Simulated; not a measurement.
# Na3ZrB: a trial structure relaxed, part 4 of 4

Where does Na3ZrB go from the start given, KNbO3 type (P4mm, No. 99)?

DFT PBE, scalar-relativistic, plane waves, PAW.

**6. Variant: dr2_threshold 1.0e-06**

File input.yaml:

```yaml
crystal:
  lattice:
    - [3.6396370301, 0.0, 0.0]
    - [0.0, 3.6396370301, 0.0]
    - [0.0, 0.0, 8.6378383183]
  atoms:
    - { symbol: Na, position: [0.5, 0.5, 0.9617753749] }
    - { symbol: Na, position: [0.5, 0.0, 0.5702387115] }
    - { symbol: Na, position: [0.0, 0.5, 0.5702387115] }
    - { symbol: Zr, position: [0.0, 0.0, 0.2557312366] }
    - { symbol: B, position: [0.5, 0.5, 0.2840159656] }
basis:
  ecutwfc: 420
kpoints:
  mp_grid: { grid: [10, 10, 6] }
hamiltonian:
  xc: pbe
scf:
  occupations: { method: gaussian, width: 0.1 }
  convergence: { dr2_threshold: 1.0e-06 }
output:
  forces: true
  eigenvalues: true
  stress: true
```

On the command line:

```console
$ dft run input.yaml --threads 1 --pin off --max-ram 2560MiB --backend cpu --events-out ev --progress --plain --runs-dir out
```

The program printed (excerpt; [...] marks lines left out):

```text
Warning: scf.convergence.dr2_threshold = 1e-6 eV is looser than this run's default, which is 1e-7 eV or tighter. The error in the forces grows as the threshold's square root, so leave the key out unless less accurate forces are enough
Warning: output.stress: scf.convergence.dr2_threshold = 1e-6 eV is looser than the 5e-10 eV advised for a printed stress (1e-10 eV for each atom of the cell: 5). What an SCF threshold leaves in a stress goes as its square root, and in the free energy as the threshold itself, and one [...]
Warning: RAYON_NUM_THREADS=1 ignored (pool sized by the plan → 1); use --threads N
[...]
Pseudopotentials: kind: paw
[...]
SCF converged after 9 iterations
Free energy (F): -8796.511410 eV
[...]
E sigma→0 (E₀):  -8796.502494 eV
Entropy (-TS):   -0.017832 eV (-3.566 meV/atom)
Fermi energy:    5.483799 eV
[...]
--- Forces (eV/Å), atoms counted from 1 ---
  atom   1  Na    -0.00000000     0.00000000     0.00026093
  atom   2  Na     0.00000000     0.00000000    -0.00012556
  atom   3  Na    -0.00000000     0.00000000    -0.00012556
  atom   4  Zr     0.00000000     0.00000000     0.00014603
  atom   5  B      0.00000000     0.00000000    -0.00009899
[...]
--- Stress (GPa, compression-positive) ---
        0.000420       0.000000       0.000000
        0.000000       0.000420       0.000000
        0.000000       0.000000      -0.000704
  P = ⅓ Tr σ = 0.0000 GPa (0.000 kbar)
--- Band table (eV; the first three rows and the last of 84) ---
[... band rows left out ...]
[...]
```

Run time: 17 s. Hardware: 1 thread of Oxide Virtual Turin-like (Zen 5), shared host; peak memory 0.5 GiB.

```tsv
run	ending	energy change	pressure (GPa)	gap (eV)	force (eV/Å)	cycles	time
step 5	converged	0	0.0	0.00	0.00	-	91 s
variant	converged	0.0 meV/atom	0.0	0.00	0.00	9	17 s
```

The changed convergence setting doesn't alter the result here (within 0.5 meV/atom).

**7. Results**

What follows sums up all 4 parts.

Formation energies count from the elements, computed with the same settings in runs not shown here.

Rows marked E are candidates relaxed earlier by the same steps.

| candidate | start | space group at the end | atoms | volume (Å³/atom) | energy above the lowest (meV/atom) | gap on the mesh (eV) | formation energy (eV/atom) |
| --- | --- | --- | --- | --- | --- | --- | --- |
| A | KNbO3 type (P4mm, No. 99) | P4mm | 5 | 22.89 | 0.0 | 0.00 | +0.499 |
| E1 | hexagonal perovskite (2H) type (P6_3/mmc, No. 194) | P6_3/mmc | 10 | 23.78 | 803.2 | 0.00 | +1.302 |

What this shows: The lowest is A, in P4mm; E1 follows 803 meV/atom higher. The ranking holds among these candidates alone. The lowest formation energy here, +0.50 eV/atom, is positive, so the elements lie lower than the structures tried; another structure of the compound can lie lower.
